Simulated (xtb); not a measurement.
# C2H4GeO2 (SMILES C1=C[O][GeH2][O]1): GFN1-xTB

We compute charged excitations of C2H4GeO2. 

The results are computed with xtb 6.7.1.

4 further runs of the same task are left out: 4 set aside as unsound or not needed.

## 1. The structure to begin with

The species is C2H4GeO2 (9 atoms), meant as a singlet with charge 0. As SMILES, `C1=C[O][GeH2][O]1`. The shape was relaxed beforehand at GFN2-xTB.

Bond lengths: C1–C2 1.322 Å, C2–O3 1.381 Å, O3–Ge4 1.791 Å, C1–O5 1.381 Å, Ge4–O5 1.791 Å, C1–H6 1.074 Å, C2–H7 1.074 Å, Ge4–H8 1.508 Å, Ge4–H9 1.508 Å. Some angles: C1–C2–O3 116.4°, C2–C1–O5 116.4°, C2–O3–Ge4 108.1°, O3–Ge4–O5 90.9°, C1–O5–Ge4 108.1°, C1–C2–H7 127.9°, O3–C2–H7 115.6°, C2–C1–H6 128.0°, O5–C1–H6 115.6°, O3–Ge4–H8 112.1°.

## 2. Charged excitations at GFN1-xTB

coord

```
$coord
      0.745572545210      1.887363966970     -1.319331191169  c
      2.361911991386      0.528896547760      0.016270541933  c
      1.362719302990     -1.464594438369      1.371733296605  o
     -1.977466108592     -1.537745736653      0.828871672783  ge
     -1.757483090424      1.157060408847     -1.206079904520  o
      1.136972620142      3.499016892357     -2.488901586961  h
      4.368593265865      0.783726115666      0.180865687388  h
     -2.781809136278     -3.880477007874     -0.579881358603  h
     -3.459011390299     -0.973227851444      3.196471739804  h
$end
```

Command:

```
$ xtb --acc 0.001 --vipea -P 1 -- coord > run.log
```

Log:

```text
* xtb version 6.7.1
   ID    Z sym.   atoms
    1    6 c      1, 2
    2    8 o      3, 5
    3   32 ge     4
    4    1 h      6-9

           -------------------------------------------------
          |                Calculation Setup                |
           -------------------------------------------------

          program call               : xtb --acc 0.001 --vipea -P 1 -- coord
          coordinate file            : coord
          omp threads                :                     1

molecular fragmentation (1/2 indicates fragments):
111112212
# atoms in fragment 1/2:     6     3
 fragment masses (1/2) :      129.66        3.02
CMA distance (Bohr)    :   2.398
constraining FC (au)   :  0.0500

           -------------------------------------------------
          |                 G F N 1 - x T B                 |
           -------------------------------------------------

      * Hamiltonian:
        H0-scaling (s, p, d)           1.850000    2.250000    2.000000
        zeta-weighting                 0.000000
      * Dispersion:
        s8                             2.400000
        a1                             0.630000
        a2                             5.000000
        s9                             0.000000
      * Repulsion:
        kExp                           1.500000
        rExp                           1.000000
      * Coulomb:
        alpha                          2.000000
        third order                    atomic
        anisotropic                    false
      * Halogen bond correction:
        rad-scale                      1.300000
        damping                        0.440000

          ...................................................
          :                      SETUP                      :
          :.................................................:
          :  # basis functions                  34          :
          :  # atomic orbitals                  33          :
          :  # shells                           19          :
          :  # electrons                        28          :
          :  # halogen bonds                     0          :
          :  max. iterations                   250          :
          :  Hamiltonian                  GFN1-xTB          :
          :  restarted?                      false          :
          :  GBSA solvation                  false          :
          :  PC potential                    false          :
          :  electronic temp.          300.0000000     K    :
          :  accuracy                    0.0010000          :
          :  -> integral cutoff          0.5500000E+02      :
          :  -> integral neglect         0.1000000E-10      :
          :  -> SCF convergence          0.1000000E-08 Eh   :
          :  -> wf. convergence          0.2000000E-07 e    :
          :  Broyden damping             0.4000000          :
          :  net charge                          0          :
          :  unpaired electrons                  0          :
          ...................................................

 iter      E             dE          RMSdq      gap      omega  full diag
   1    -17.4534372 -0.174534E+02  0.771E+00    4.92       0.0  T
   2    -17.4575197 -0.408245E-02  0.471E+00    2.67       1.0  T
   3    -17.3109174  0.146602E+00  0.362E+00    4.92       1.0  T
   4    -17.5646770 -0.253760E+00  0.403E-01    4.62       1.0  T
   5    -17.5657400 -0.106295E-02  0.129E-01    4.39       1.0  T
   6    -17.5657535 -0.135688E-04  0.532E-02    4.40       1.0  T
   7    -17.5657709 -0.173788E-04  0.382E-03    4.38       8.7  T
   8    -17.5657710 -0.122872E-06  0.148E-03    4.38      22.4  T
   9    -17.5657711 -0.126365E-07  0.116E-03    4.38      28.8  T
  10    -17.5657711 -0.278582E-07  0.361E-04    4.38      92.4  T
  11    -17.5657711 -0.252299E-08  0.136E-04    4.38     245.7  T
  12    -17.5657711 -0.427665E-09  0.265E-06    4.38   12564.0  T
  13    -17.5657711  0.124345E-12  0.317E-06    4.38   10521.8  T
  14    -17.5657711 -0.227374E-12  0.489E-09    4.38  100000.0  T
  15    -17.5657711  0.142109E-13  0.161E-10    4.38  100000.0  T

   *** convergence criteria satisfied after 15 iterations ***

         #    Occupation            Energy/Eh            Energy/eV
      -------------------------------------------------------------
         1        2.0000           -0.7783953             -21.1812
       ...           ...                  ...                  ...
         8        2.0000           -0.5508933             -14.9906
         9        2.0000           -0.5383127             -14.6482
        10        2.0000           -0.5339665             -14.5300
        11        2.0000           -0.5010991             -13.6356
        12        2.0000           -0.4881394             -13.2829
        13        2.0000           -0.4780702             -13.0090
        14        2.0000           -0.3877219             -10.5504 (HOMO)
        15                         -0.2266976              -6.1688 (LUMO)
        16                         -0.2131713              -5.8007
        17                         -0.2062072              -5.6112
        18                         -0.1850039              -5.0342
        19                         -0.1738388              -4.7304
       ...                                ...                  ...
        33                          0.6560115              17.8510
      -------------------------------------------------------------
                  HL-Gap            0.1610242 Eh            4.3817 eV
             Fermi-level           -0.3072097 Eh           -8.3596 eV

 SCC (total)                   0 d,  0 h,  0 min,  0.007 sec
 SCC setup                      ...        0 min,  0.000 sec (  1.029%)
 Dispersion                     ...        0 min,  0.000 sec (  0.556%)
 classical contributions        ...        0 min,  0.000 sec (  0.222%)
 integral evaluation            ...        0 min,  0.001 sec ( 21.203%)
 iterations                     ...        0 min,  0.002 sec ( 37.510%)
 molecular gradient             ...        0 min,  0.003 sec ( 38.219%)
 printout                       ...        0 min,  0.000 sec (  1.092%)

         :::::::::::::::::::::::::::::::::::::::::::::::::::::
         ::                     SUMMARY                     ::
         :::::::::::::::::::::::::::::::::::::::::::::::::::::
         :: total energy             -17.437493901630 Eh    ::
         :: gradient norm              0.024828746113 Eh/a0 ::
         :: HOMO-LUMO gap              4.381692325501 eV    ::
         ::.................................................::
         :: SCC energy               -17.565771083968 Eh    ::
         :: -> electrostatic           0.092824178249 Eh    ::
         :: repulsion energy           0.130986497775 Eh    ::
         :: dispersion energy         -0.002709315436 Eh    ::
         :: halogen bond corr.         0.000000000000 Eh    ::
         :: add. restraining           0.000000000000 Eh    ::
         :: total charge              -0.000000000000 e     ::
         :::::::::::::::::::::::::::::::::::::::::::::::::::::

           -------------------------------------------------
          |        vertical delta SCC IP calculation        |
           -------------------------------------------------

 iter      E             dE          RMSdq      gap      omega  full diag
   1    -17.0142495 -0.170142E+02  0.170E+00    4.38       0.0  T
   2    -17.0437659 -0.295164E-01  0.982E-01    4.62       1.0  T
   3    -17.0470457 -0.327987E-02  0.778E-01    4.62       1.0  T
   4    -17.0479357 -0.889937E-03  0.539E-01    4.65       1.0  T
   5    -17.0516065 -0.367079E-02  0.947E-02    4.63       1.0  T
   6    -17.0516694 -0.629522E-04  0.281E-02    4.65       1.2  T
   7    -17.0516727 -0.324940E-05  0.454E-03    4.65       7.3  T
   8    -17.0516733 -0.677334E-06  0.141E-03    4.65      23.7  T
   9    -17.0516733  0.217299E-07  0.101E-03    4.65      32.9  T
  10    -17.0516733 -0.238846E-07  0.270E-04    4.65     123.3  T
  11    -17.0516733 -0.169184E-08  0.127E-05    4.65    2616.9  T
  12    -17.0516733 -0.373390E-11  0.622E-06    4.65    5358.5  T
  13    -17.0516733 -0.101963E-11  0.121E-06    4.65   27609.3  T
  14    -17.0516733  0.106581E-13  0.984E-08    4.65  100000.0  T
  15    -17.0516733 -0.248690E-13  0.440E-09    4.65  100000.0  T
     SCC iter.                  ...        0 min,  0.002 sec
     gradient                   ...        0 min,  0.003 sec
------------------------------------------------------------------------
empirical IP shift (eV):    4.8455
delta SCC IP (eV):    9.1438
------------------------------------------------------------------------
           -------------------------------------------------
          |        vertical delta SCC EA calculation        |
           -------------------------------------------------

 iter      E             dE          RMSdq      gap      omega  full diag
   1    -17.5378016 -0.175378E+02  0.336E+00    0.30       0.0  T
   2    -17.4856308  0.521708E-01  0.308E+00    0.53       1.0  T
   3    -17.4053270  0.803038E-01  0.308E+00    1.18       1.0  T
   4    -17.6293955 -0.224069E+00  0.161E+00    0.07       1.0  T
   5    -17.5424614  0.869341E-01  0.212E+00    0.59       1.0  T
   6    -17.6007158 -0.582543E-01  0.172E+00    0.02       1.0  T
   7    -17.5849652  0.157506E-01  0.170E+00    0.08       1.0  T
   8    -17.6252213 -0.402561E-01  0.108E+00    0.07       1.0  T
   9    -17.6399188 -0.146975E-01  0.926E-01    0.01       1.0  T
  10    -17.6503001 -0.103813E-01  0.486E-01    0.04       1.0  T
  11    -17.6557655 -0.546538E-02  0.173E-01    0.01       1.0  T
  12    -17.6543324  0.143306E-02  0.287E-01    0.03       1.0  T
  13    -17.6564404 -0.210798E-02  0.301E-02    0.02       1.1  T
  14    -17.6564458 -0.535355E-05  0.264E-02    0.02       1.3  T
  15    -17.6564579 -0.121832E-04  0.152E-02    0.02       2.2  T
  16    -17.6564639 -0.593294E-05  0.697E-04    0.02      47.8  T
  17    -17.6564638  0.117681E-06  0.224E-03    0.02      14.9  T
  18    -17.6564639 -0.103733E-06  0.103E-03    0.02      32.2  T
  19    -17.6564639 -0.238729E-07  0.347E-04    0.02      96.1  T
  20    -17.6564639 -0.299133E-08  0.489E-05    0.02     682.2  T
  21    -17.6564639 -0.598099E-10  0.628E-06    0.02    5305.2  T
  22    -17.6564639 -0.100542E-11  0.757E-07    0.02   44005.4  T
  23    -17.6564639  0.710543E-14  0.350E-07    0.02   95172.7  T
  24    -17.6564639 -0.213163E-13  0.223E-08    0.02  100000.0  T
  25    -17.6564639  0.355271E-14  0.712E-10    0.02  100000.0  T
     SCC iter.                  ...        0 min,  0.003 sec
     gradient                   ...        0 min,  0.003 sec
------------------------------------------------------------------------
empirical EA shift (eV):    4.8455
delta SCC EA (eV):   -2.3776
------------------------------------------------------------------------
           -------------------------------------------------
          |                Property Printout                |
           -------------------------------------------------

    * Orbital Energies and Occupations

         #    Occupation            Energy/Eh            Energy/eV
      -------------------------------------------------------------
         1        2.0000           -0.5398366             -14.6897
       ...           ...                  ...                  ...
         3        2.0000           -0.4332616             -11.7896
         4        2.0000           -0.4065449             -11.0627
         5        2.0000           -0.3987377             -10.8502
         6        2.0000           -0.3586573              -9.7596
         7        2.0000           -0.3385496              -9.2124
         8        2.0000           -0.3214317              -8.7466
         9        2.0000           -0.3099679              -8.4347
        10        2.0000           -0.2968490              -8.0777
        11        2.0000           -0.2753599              -7.4929
        12        2.0000           -0.2709568              -7.3731
        13        2.0000           -0.2499375              -6.8011
        14        2.0000           -0.1491465              -4.0585
        15        0.4472            0.0340104               0.9255 (HOMO)
        16        0.2893            0.0346630               0.9432 (LUMO)
        17        0.2635            0.0347854               0.9466
        18                          0.0792046               2.1553
        19                          0.0821872               2.2364
        20                          0.1007961               2.7428
        21                          0.1185758               3.2266
        22                          0.1200970               3.2680
        23                          0.1254928               3.4148
        24                          0.1315203               3.5788
        25                          0.2445058               6.6533
        26                          0.3322022               9.0397
       ...                                ...                  ...
        33                          0.8933714              24.3099
      -------------------------------------------------------------
                  HL-Gap            0.0006527 Eh            0.0178 eV
             Fermi-level           -0.0118795 Eh           -0.3233 eV

  Mulliken/CM5 charges         n(s)   n(p)   n(d)
     1c     0.04722  0.02263   0.967  2.986  0.000
     2c     0.04739  0.02282   0.967  2.986  0.000
     3o    -0.51375 -0.58272   1.715  4.799  0.000
     4ge    0.28241  0.20599   1.157  1.885  0.676
     5o    -0.51369 -0.58268   1.715  4.799  0.000
     6h    -0.06086  0.00348   1.061  0.000  0.000
     7h    -0.06088  0.00346   1.061  0.000  0.000
     8h    -0.11393 -0.04650   1.114  0.000  0.000
     9h    -0.11392 -0.04647   1.114  0.000  0.000

Wiberg/Mayer (AO) data.
largest (>0.10) Wiberg bond orders for each atom

 ---------------------------------------------------------------------------
     #   Z sym  total        # sym  WBO       # sym  WBO       # sym  WBO
 ---------------------------------------------------------------------------
     1   6 c    3.571 --     2 c    1.559     6 h    0.969     5 o    0.961
     2   6 c    3.571 --     1 c    1.559     7 h    0.968     3 o    0.962
     3   8 o    2.122 --     4 ge   0.993     2 c    0.962
     4  32 ge   3.829 --     5 o    0.993     3 o    0.993     9 h    0.899
                             8 h    0.899
     5   8 o    2.122 --     4 ge   0.993     1 c    0.961
     6   1 h    1.012 --     1 c    0.969
     7   1 h    1.012 --     2 c    0.968
     8   1 h    0.978 --     4 ge   0.899
     9   1 h    0.978 --     4 ge   0.899
 ---------------------------------------------------------------------------

Topologies differ in total number of bonds
Writing topology from bond orders to xtbtopo.mol

 dipole moment from electron density (au)
     X       Y       Z
   0.6740   0.5229  -0.2817  total (Debye):    2.283

           -------------------------------------------------
          | TOTAL ENERGY              -17.528186710533 Eh   |
          | GRADIENT NORM               0.091634466374 Eh/α |
          | HOMO-LUMO GAP               0.017759757794 eV   |
           -------------------------------------------------

------------------------------------------------------------------------
------------------------------------------------------------------------
 total:
 * wall-time:     0 d,  0 h,  0 min,  0.025 sec
 *  cpu-time:     0 d,  0 h,  0 min,  0.025 sec
 * ratio c/w:     0.999 speedup
 SCF:
 * wall-time:     0 d,  0 h,  0 min,  0.020 sec
 *  cpu-time:     0 d,  0 h,  0 min,  0.020 sec
 * ratio c/w:     1.000 speedup
```

Standard error:

```text
normal termination of xtb
```

Wall time 0.046 s (1 thread of AMD EPYC 9R45 (Zen 5), shared host).

## 3. What came out

At GFN1-xTB:

| quantity | value |
| --- | --- |
| total energy | -17.43749 Eh |
| dispersion energy | -7.11 kJ/mol |
| vertical ionisation energy (program's own) | 9.14 eV |
| vertical electron affinity (program's own) | -2.38 eV |
